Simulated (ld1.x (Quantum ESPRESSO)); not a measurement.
# Ta: generating and testing a TM potential

Task: generate the file, and judge it by its errors in other configurations, its logarithmic derivatives, its ghosts and its cutoff.

The numbers are computed with ld1.x (Quantum ESPRESSO) 7.5 (PW91, fully relativistic, spin-unpolarised reference atom).

**1. Starting point**

The settings as typed:

* element: tantalum (Ta, Z = 73)
* type: norm-conserving Troullier–Martins (Kleinman–Bylander form)
* frozen core: [Xe] 4f14
* valence charge: 5
* reference configuration: 5d3 6s0 6p0 (charge +2)
* partial waves: 6s (bound, empty): rc 2.00 bohr; 5d (bound): rc 2.65 bohr; 6p (bound, empty): rc 2.35 bohr
* local potential: the p channel
* core correction: not asked for

The nodes and maxima of the atom's own shells, from an earlier all-electron run, set the scale for the radii.

All-electron outer shells of the reference configuration (PW91, scalar-relativistic, ld1.x):

```
shell  level (eV)  outermost node (bohr)  outermost maximum (bohr)
   4f      -40.36                      –                      0.44
   6s      -18.48                   1.31                      2.58
   5d      -18.38                   0.65                      1.54
   6p      -12.62                   1.56                      3.23
   5f       -4.39                   0.97                      5.13
```

**2. Generating the potential**

Ta.in

```
 &input
   title='Ta', zed=73., rel=2, dft='PW91', iswitch=3,
   config='[Xe] 4f14 5d3 6s0 6p0', rel_dist='average',
   nld=5, rlderiv=2.90, eminld=-3.0, emaxld=5.0, deld=0.02
 /
 &inputp
   pseudotype=2, tm=.true., lloc=1,
   nlcc=.false.,
   file_pseudopw='Ta.UPF', file_wfcaegen='ae.wfc', file_wfcncgen='nc.wfc', file_beta='beta', file_chi='chi'
 /
3
6S  1  0   0.00   0.00  2.00  2.00  0.0
5D  3  2   3.00   0.00  2.65  2.65  0.0
6P  2  1   0.00   0.00  2.35  2.35  0.0
 &test
   configts(1)='5d3 6s0 6p0'
 /
```

Command:

```sh
$ ld1.x < Ta.in > Ta.out
```

Output in Ta.out (without the banner and most projector matrices):

```text
     Program LD1 v.7.5
     --------------------------- All-electron run ----------------------------

     Ta
     dirac relativistic calculation

     atomic number is 73.00
     dft =PW91   lsd =0 sic =0 latt =0  beta=0.20 tr2=1.0E-14
     Exchange-correlation= PW91
                           (   1   4   2   2   0   0   0)
     mesh =1273 r(mesh) = 100.43799 a.u. xmin = -7.00 dx = 0.01250
     1 Ry =  13.60569312 eV, c = 137.03599908

     n l j   nl                  e(Ry)          e(Ha)          e(eV)
     Spin orbit split results
     1 0 0.5 1S 1( 2.00)     -4946.5304     -2473.2652    -67300.9748
     2 0 0.5 2S 1( 2.00)      -850.2431      -425.1216    -11568.1468
     2 1 0.5 2P 1( 2.00)      -812.5798      -406.2899    -11055.7118
     2 1 1.5 2P 1( 4.00)      -719.1859      -359.5929     -9785.0221
     3 0 0.5 3S 1( 2.00)      -195.6440       -97.8220     -2661.8718
     3 1 0.5 3P 1( 2.00)      -178.9182       -89.4591     -2434.3067
     3 1 1.5 3P 1( 4.00)      -158.8127       -79.4063     -2160.7565
     4 0 0.5 4S 1( 2.00)       -40.7961       -20.3980      -555.0591
     4 1 0.5 4P 1( 2.00)       -33.9034       -16.9517      -461.2792
     4 1 1.5 4P 1( 4.00)       -29.2723       -14.6361      -398.2695
     3 2 1.5 3D 1( 4.00)      -130.5932       -65.2966     -1776.8110
     3 2 2.5 3D 1( 6.00)      -126.2145       -63.1073     -1717.2364
     5 0 0.5 5S 1( 2.00)        -6.5018        -3.2509       -88.4610
     5 1 0.5 5P 1( 2.00)        -4.5069        -2.2534       -61.3194
     5 1 1.5 5P 1( 4.00)        -3.8622        -1.9311       -52.5486
     4 2 1.5 4D 1( 4.00)       -17.9530        -8.9765      -244.2629
     4 2 2.5 4D 1( 6.00)       -17.1024        -8.5512      -232.6896
     4 3 2.5 4F 1( 6.00)        -3.0410        -1.5205       -41.3748
     4 3 3.5 4F 1( 8.00)        -2.8952        -1.4476       -39.3913
     5 2 1.5 5D 1( 1.20)        -1.3815        -0.6907       -18.7960
     5 2 2.5 5D 1( 1.80)        -1.3299        -0.6649       -18.0941
     6 0 0.5 6S 1( 0.00)        -1.3580        -0.6790       -18.4766
     6 1 0.5 6P 1( 0.00)        -0.9783        -0.4892       -13.3108
     6 1 1.5 6P 1( 0.00)        -0.9077        -0.4538       -12.3497
     Averaged results
     1 0     1S 1( 2.00)     -4946.5304     -2473.2652    -67300.9748
     2 0     2S 1( 2.00)      -850.2431      -425.1216    -11568.1468
     2 1     2P 1( 6.00)      -750.3172      -375.1586    -10208.5853
     3 0     3S 1( 2.00)      -195.6440       -97.8220     -2661.8718
     3 1     3P 1( 6.00)      -165.5145       -82.7573     -2251.9399
     4 0     4S 1( 2.00)       -40.7961       -20.3980      -555.0591
     4 1     4P 1( 6.00)       -30.8160       -15.4080      -419.2728
     3 2     3D 1(10.00)      -127.9660       -63.9830     -1741.0663
     5 0     5S 1( 2.00)        -6.5018        -3.2509       -88.4610
     5 1     5P 1( 6.00)        -4.0771        -2.0386       -55.4722
     4 2     4D 1(10.00)       -17.4426        -8.7213      -237.3189
     4 3     4F 1(14.00)        -2.9577        -1.4788       -40.2414
     5 2     5D 1( 3.00)        -1.3505        -0.6753       -18.3749
     6 0     6S 1( 0.00)        -1.3580        -0.6790       -18.4766
     6 1     6P 1( 0.00)        -0.9312        -0.4656       -12.6701

     final scf error:  7.9E-15 reached in  32 iterations

     Etot =  -31253.284994 Ry,  -15626.642497 Ha, -425222.604710 eV

     Ekin =   35092.225113 Ry,   17546.112556 Ha,  477454.045887 eV
     Encl =  -77873.856919 Ry,  -38936.928459 Ha,-1059527.799540 eV
     Eh   =   12165.543309 Ry,    6082.771654 Ha,  165520.648935 eV
     Exc  =    -637.196497 Ry,    -318.598248 Ha,   -8669.499991 eV

     normalization and overlap integrals

     s(1S/1S) =  1.000000  <r> =   0.0187  <r2> =    0.0005  r(max) =   0.0116
     s(2S/2S) =  1.000000  <r> =   0.0783  <r2> =    0.0073  r(max) =   0.0670
     s(2P/2P) =  1.000000  <r> =   0.0649  <r2> =    0.0052  r(max) =   0.0503
     s(2P/2P) =  1.000000  <r> =   0.0727  <r2> =    0.0064  r(max) =   0.0570
     s(3S/3S) =  1.000000  <r> =   0.2043  <r2> =    0.0478  r(max) =   0.1891
     s(3P/3P) =  1.000000  <r> =   0.1942  <r2> =    0.0440  r(max) =   0.1776
     s(3P/3P) =  1.000000  <r> =   0.2088  <r2> =    0.0506  r(max) =   0.1915
     s(4S/4S) =  1.000000  <r> =   0.4586  <r2> =    0.2377  r(max) =   0.4315
     s(4P/4P) =  1.000000  <r> =   0.4644  <r2> =    0.2458  r(max) =   0.4315
     s(4P/4P) =  1.000000  <r> =   0.4975  <r2> =    0.2818  r(max) =   0.4593
     s(3D/3D) =  1.000000  <r> =   0.1829  <r2> =    0.0393  r(max) =   0.1491
     s(3D/3D) =  1.000000  <r> =   0.1874  <r2> =    0.0411  r(max) =   0.1529
     s(5S/5S) =  1.000000  <r> =   1.1010  <r2> =    1.3634  r(max) =   0.9847
     s(5P/5P) =  1.000000  <r> =   1.2190  <r2> =    1.6854  r(max) =   1.0613
     s(5P/5P) =  1.000000  <r> =   1.3238  <r2> =    1.9887  r(max) =   1.1584
     s(4D/4D) =  1.000000  <r> =   0.5164  <r2> =    0.3095  r(max) =   0.4536
     s(4D/4D) =  1.000000  <r> =   0.5279  <r2> =    0.3233  r(max) =   0.4651
     s(4F/4F) =  1.000000  <r> =   0.6336  <r2> =    0.5105  r(max) =   0.4369
     s(4F/4F) =  1.000000  <r> =   0.6445  <r2> =    0.5295  r(max) =   0.4424
     s(5D/5D) =  1.000000  <r> =   1.9526  <r2> =    4.4914  r(max) =   1.5251
     s(5D/5D) =  1.000000  <r> =   2.0129  <r2> =    4.7729  r(max) =   1.5637
     s(6S/6S) =  1.000000  <r> =   2.8999  <r2> =    9.4318  r(max) =   2.5781
     s(6P/6P) =  1.000000  <r> =   3.4815  <r2> =   13.5925  r(max) =   3.0711
     s(6P/6P) =  1.000000  <r> =   3.7166  <r2> =   15.4444  r(max) =   3.3103

     ------------------------ End of All-electron run ------------------------

     --------------------- Generating NC pseudopotential ---------------------

      Generating local pot.: lloc=1, j= 0.50, matching radius rcloc =   2.3500

      Generating local pot.: lloc=1, j= 1.50, matching radius rcloc =   2.3500

     Fully relativistic calculation: |psi|^2

     Wfc 6S LC norm =  0.99993805 SC norm =  0.00005939 missing  0.00000256

     Wfc 5D LC norm =  0.99987431 SC norm =  0.00012562 missing  0.00000006

     Wfc 5D LC norm =  0.99988191 SC norm =  0.00011590 missing  0.00000219

      Wfc   6S  rcut= 1.983  Using Troullier-Martins method

      Wfc   5D  rcut= 2.677  Using Troullier-Martins method

      Wfc   5D  rcut= 2.677  Using Troullier-Martins method

     ------------------- End of pseudopotential generation -------------------

     [... the all-electron block is printed once more ...]


     Computing logarithmic derivative in   2.90319
     Computing logarithmic derivative in   2.90319
     Computing the partial wave expansion
     R is outside the sphere for l=    0 j= 0.50
       no projector for channel:   1
       no projector for channel:   1
     R is outside the sphere for l=    2 j= 1.50
     R is outside the sphere for l=    2 j= 2.50

     ---------------------- Testing the pseudopotential ----------------------

     Ta
     dirac relativistic calculation

     atomic number is 73.00   valence charge is  5.00
     dft =PW91   lsd =0 sic =0 latt =0  beta=0.20 tr2=1.0E-14
     mesh =1273 r(mesh) = 100.43799 xmin = -7.00 dx = 0.01250

     n l  j  nl             e AE (Ry)       e PS (Ry)    De AE-PS (Ry)
     3 2 1.5 5D   1( 1.20)       -1.38148       -1.38148       -0.00000
     3 2 2.5 5D   1( 1.80)       -1.32990       -1.32990        0.00000
     1 0 0.5 6S   1( 0.00)       -1.35801       -1.35800       -0.00000
     2 1 0.5 6P   1( 0.00)       -0.97833       -0.92078       -0.05755  !
     2 1 1.5 6P   1( 0.00)       -0.90769       -0.92078        0.01309  !

     eps = 6.3E-15  iter =  6

     Etot =  -31253.284994 Ry,  -15626.642497 Ha, -425222.604710 eV
     Etotps =    -7.646994 Ry,      -3.823497 Ha,    -104.042648 eV

     Ekin =       9.263785 Ry,       4.631892 Ha,     126.040212 eV
     Encl =      -7.921415 Ry,      -3.960708 Ha,    -107.776348 eV
     Ehrt =       4.081231 Ry,       2.040615 Ha,      55.527973 eV
     Ecxc =      -1.687678 Ry,      -0.843839 Ha,     -22.962032 eV
     Epseu=     -11.382915 Ry,      -5.691458 Ha,    -154.872454 eV

     ---------------------- End of pseudopotential test ----------------------
```

Run time: 4.2 s. Hardware: 1 thread, shared host. This counts the later configuration tests of the new file too.

[end of part 1 of 2]
